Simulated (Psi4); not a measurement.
# revPBE/cc-pVDZ run of C3H10Si (trimethylsilane)

Aim: the energy change on altering one bond length of C3H10Si (trimethylsilane) at revPBE/cc-pVDZ, from 2 runs. 

The calculation is run with Psi4 1.11.

4 further runs of the same task are left out: 4 that didn't finish.

## 1. The structure to begin with

The species is C3H10Si (14 atoms), meant as a singlet with charge 0. SMILES: `C[SiH](C)C`. The coordinates come from a PBE0-D4/def2-TZVP relaxation.

Bond lengths: C1–Si2 1.874 Å, Si2–C3 1.874 Å, Si2–C4 1.874 Å, C1–H5 1.093 Å, C1–H6 1.093 Å, C1–H7 1.094 Å, Si2–H8 1.494 Å, C3–H9 1.094 Å, C3–H10 1.093 Å, C3–H11 1.093 Å, C4–H12 1.093 Å, C4–H13 1.094 Å, C4–H14 1.093 Å. Some angles: C1–Si2–C3 110.3°, C1–Si2–C4 110.3°, C3–Si2–C4 110.3°, C1–Si2–H8 108.6°, C3–Si2–H8 108.6°, C4–Si2–H8 108.6°, Si2–C1–H5 111.2°, Si2–C1–H6 111.1°, Si2–C1–H7 110.9°, Si2–C3–H9 110.9°.

## 2. Energy and forces at revPBE/cc-pVDZ

The input, input.json:

```json
{
 "schema_name": "qcschema_input",
 "schema_version": 1,
 "molecule": {
  "schema_name": "qcschema_molecule",
  "schema_version": 2,
  "symbols": ["C", "Si", "C", "C", "H", "H", "H", "H", "H", "H", "H", "H", "H", "H"],
  "geometry": [-1.80808996, 2.0458175, -1.96229161, -0.64023921, -0.02759, 0.65932544, 2.34212656, 1.29276164, 2.03674682, -0.09694295, -3.31968188, -0.52458797, -3.5679919, 1.31751705, -2.7607009, -2.16543717, 3.96596822, -1.29087192, -0.41876331, 2.15674443, -3.48824545, -2.60687719, -0.11206076, 2.68416699, 3.83425431, 1.38611411, 0.61000359, 3.02696331, 0.11999761, 3.59274731, 2.04430572, 3.20138503, 2.76712596, -1.83076667, -4.12716186, -1.30353308, 1.3358474, -3.33971298, -2.01388113, 0.55161106, -4.56009811, 0.99399594],
  "molecular_charge": 0,
  "molecular_multiplicity": 1,
  "fix_symmetry": "c1",
  "fix_com": true,
  "fix_orientation": true
 },
 "driver": "gradient",
 "model": {
  "method": "revpbe",
  "basis": "cc-pVDZ"
 },
 "keywords": {
  "puream": true,
  "e_convergence": 1e-09,
  "d_convergence": 1e-08,
  "scf_type": "pk",
  "dft_radial_points": 99,
  "dft_spherical_points": 590,
  "scf_properties": ["DIPOLE", "MAYER_INDICES", "QUADRUPOLE"]
 }
}
```

Started as:

```bash
psi4 --qcschema input.json -n 1 --memory 1600MB
```

stdout:

```text
[...]
  Running in c1 symmetry.
[...]
  Nuclear repulsion =  175.332631918618233
[...]
  Multiplicity = 1
[...]
  Nalpha       = 21
  Nbeta        = 21
[...]
    Number of basis functions: 110
[...]
   @RKS iter   1:  -409.00319473218019    3.45968e-02   1.07265e-02 DIIS/ADIIS
[...]
   @RKS iter  11:  -409.74877066235155   -1.44951e-11   6.02117e-09 DIIS
[...]
    Orbital Energies [Eh]
    ---------------------
    Doubly Occupied:
       1A    -65.415378     2A     -9.883832     3A     -9.883824
       4A     -9.883819     5A     -5.037926     6A     -3.443804
       7A     -3.443442     8A     -3.443442     9A     -0.644015
      10A     -0.610536    11A     -0.610525    12A     -0.420995
      13A     -0.368349    14A     -0.358204    15A     -0.358190
      16A     -0.341846    17A     -0.341832    18A     -0.332467
      19A     -0.262884    20A     -0.259746    21A     -0.259729
[...]
  @RKS Final Energy:  -409.74877066235155
   => Energetics <=
    Nuclear Repulsion Energy =            175.3326319186182332
    One-Electron Energy =                -909.6284707654455133
    Two-Electron Energy =                 365.4219406887087871
    DFT Exchange-Correlation Energy =     -40.8748725042330037
    Empirical Dispersion Energy =           0.0000000000000000
    VV10 Nonlocal Energy =                  0.0000000000000000
    Total Energy =                       -409.7487706623515464
[...]
 Multipole Moments:
 ------------------------------------------------------------------------------------
     Multipole            Electronic (a.u.)      Nuclear  (a.u.)        Total (a.u.)
 ------------------------------------------------------------------------------------
 L = 1.  Multiply by 2.5417464519 to convert [e a0] to [Debye]
 Dipole X            :          6.3149619           -6.1376415            0.1773204
 Dipole Y            :          0.2716627           -0.2641837            0.0074790
 Dipole Z            :         -6.5029805            6.3205669           -0.1824136
 Magnitude           :                                                    0.2545058
 L = 2.  Multiply by 1.3450342976 to convert [e a0^2] to [Debye ang]
 Quadrupole XX       :       -142.7053584          116.1980761          -26.5072823
 Quadrupole XY       :          2.9236831           -2.9473539           -0.0236707
[...]
  -Total Gradient:
     Atom            X                  Y                   Z
    ------   -----------------  -----------------  -----------------
       1        0.000363995020    -0.000354006457     0.000258414709
       2        0.002356721283     0.000073497480    -0.002394010368
       3       -0.000328229536    -0.000170408457    -0.000443749809
       4        0.000028958047     0.000575365610     0.000021267682
       5        0.009562469857     0.003663735932     0.004501090824
       6        0.002069169252    -0.010442416875    -0.003328620320
       7       -0.007235059944    -0.000800746198     0.008331798804
       8        0.005859800459     0.000252632606    -0.006039545704
       9       -0.008208008175    -0.000634769359     0.007428212381
      10       -0.003931204255     0.006090809464    -0.008476851596
      11        0.001300292630    -0.010336780368    -0.004093235690
      12        0.009247686100     0.004676461192     0.004248317428
[...]
```

Wall time 1.8 min (1 thread of Intel Xeon Platinum 8259CL at 2.50GHz (Skylake/Cascade Lake), shared host); peak memory 0.68 GiB.

## 3. The distorted shape at the same level

The input, c3h10si.dat:

```
memory 1600 MB

molecule geom {
  C
  Si 1 R2
  C 2 R3 1 A3
  C 2 R4 3 A4 1 D4
  H 1 R5 2 A5 4 D5
  H 1 R6 5 A6 2 D6
  H 1 R7 5 A7 6 D7
  H 2 R8 4 A8 3 D8
  H 3 R9 2 A9 8 D9
  H 3 R10 9 A10 2 D10
  H 3 R11 10 A11 9 D11
  H 4 R12 2 A12 8 D12
  H 4 R13 12 A13 2 D13
  H 4 R14 12 A14 13 D14

  R2 = 2.1546
  R3 = 1.873551
  A3 = 110.33611
  R4 = 1.873518
  A4 = 110.34071
  D4 = 122.18788
  R5 = 1.092867
  A5 = 111.15067
  D5 = 58.89097
  R6 = 1.092912
  A6 = 107.82447
  D6 = -122.0578
  R7 = 1.093627
  A7 = 107.83938
  D7 = -116.20878
  R8 = 1.494378
  A8 = 108.59178
  D8 = -118.91119
  R9 = 1.093587
  A9 = 110.88281
  D9 = 179.99727
  R10 = 1.092916
  A10 = 107.84062
  D10 = 121.89132
  R11 = 1.092849
  A11 = 107.82801
  D11 = -116.21731
  R12 = 1.092841
  A12 = 111.15351
  D12 = 60.07465
  R13 = 1.093655
  A13 = 107.84533
  D13 = -121.73572
  R14 = 1.092895
  A14 = 107.8272
  D14 = -116.20474
  symmetry c1
}

set globals {
  basis cc-pVDZ
  reference rks
  puream true
  e_convergence 1e-09
  d_convergence 1e-08
  scf_type pk
  dft_radial_points 99
  dft_spherical_points 590
}

e, wfn = gradient('revpbe', return_wfn=True)
oeprop(wfn, 'MAYER_INDICES', 'MULLIKEN_CHARGES', 'DIPOLE', title='REVPBE')
```

Started as:

```bash
psi4 c3h10si.dat c3h10si.out -n 1
```

c3h10si.out, cut to the lines that bear on the results:

```text
[...]
  Running in c1 symmetry.
[...]
  Nuclear repulsion =  169.593819240698195
[...]
  Multiplicity = 1
[...]
  Nalpha       = 21
  Nbeta        = 21
[...]
    Number of basis functions: 110
[...]
   @RKS iter   1:  -409.00842516040916   -1.31741e-01   1.05827e-02 ADIIS/DIIS
[...]
   @RKS iter  12:  -409.73683000190783   -1.53477e-12   1.88668e-09 DIIS
[...]
    Orbital Energies [Eh]
    ---------------------
    Doubly Occupied:
       1A    -65.432410     2A     -9.891069     3A     -9.889320
       4A     -9.889315     5A     -5.051301     6A     -3.457732
       7A     -3.456999     8A     -3.456701     9A     -0.640379
      10A     -0.614779    11A     -0.597626    12A     -0.423423
      13A     -0.366080    14A     -0.361886    15A     -0.350120
      16A     -0.345682    17A     -0.333401    18A     -0.330537
      19A     -0.269913    20A     -0.266870    21A     -0.241204
[...]
  @RKS Final Energy:  -409.73683000190783
   => Energetics <=
    Nuclear Repulsion Energy =            169.5938192406981955
    One-Electron Energy =                -898.0483055002097217
    Two-Electron Energy =                 359.5231007827699159
    DFT Exchange-Correlation Energy =     -40.8054445251661804
    Empirical Dispersion Energy =           0.0000000000000000
    VV10 Nonlocal Energy =                  0.0000000000000000
    Total Energy =                       -409.7368300019078333
[...]
  -Total Gradient:
     Atom            X                  Y                   Z
    ------   -----------------  -----------------  -----------------
       1        0.000098857092     0.000074716722    -0.047095512900
       2       -0.002798839105    -0.001537375807     0.049860378938
       3       -0.000207904385     0.001289663523     0.002783123478
       4        0.001037646683    -0.000845733841     0.002808474879
       5       -0.000265265311    -0.011486317304     0.000523065564
       6       -0.009824277433     0.005896041637     0.000514732576
       7        0.009847582230     0.005435621806     0.000475363502
       8       -0.006745450899    -0.003722712736    -0.000344189059
       9        0.008698227283     0.005606591937     0.003131302262
      10       -0.000257596992    -0.000563913128    -0.011325241915
      11       -0.008628075305     0.005817184606     0.003442458431
      12        0.000323428548    -0.010405361800     0.003448569007
[...]
```

Run time: 1.8 min. Hardware: 1 thread of Intel Xeon Platinum 8259CL at 2.50GHz (Skylake/Cascade Lake), shared host; peak memory 0.69 GiB.

## 4. Results

Level: revPBE/cc-pVDZ.

| quantity | value |
| --- | --- |
| first shape: total energy | -409.74877 Eh |
| first shape: dipole moment | 0.65 D |
| first shape: HOMO energy | -7.07 eV |
| first shape: LUMO energy | 1.04 eV |
| first shape: HOMO–LUMO gap | 8.10 eV |
| first shape: largest force on an atom | 0.576 eV/Å |
| distorted shape: total energy | -409.73683 Eh |
| distorted shape: dipole moment | 0.76 D |
| distorted shape: HOMO energy | -6.56 eV |
| distorted shape: LUMO energy | 0.89 eV |
| distorted shape: HOMO–LUMO gap | 7.45 eV |
| distorted shape: largest force on an atom | 2.569 eV/Å |
| energy change with the C1–Si2 bond stretched from 1.874 to 2.155 Å | 0.325 eV |

What this shows: With the C1–Si2 bond stretched from 1.874 to 2.155 Å the energy rises by 0.32 eV (7.5 kcal/mol). The first shape isn't relaxed at this level, so the change isn't measured from a minimum. The largest force (first shape) is 0.58 eV/Å: the shape isn't a stationary point for this species at this level.
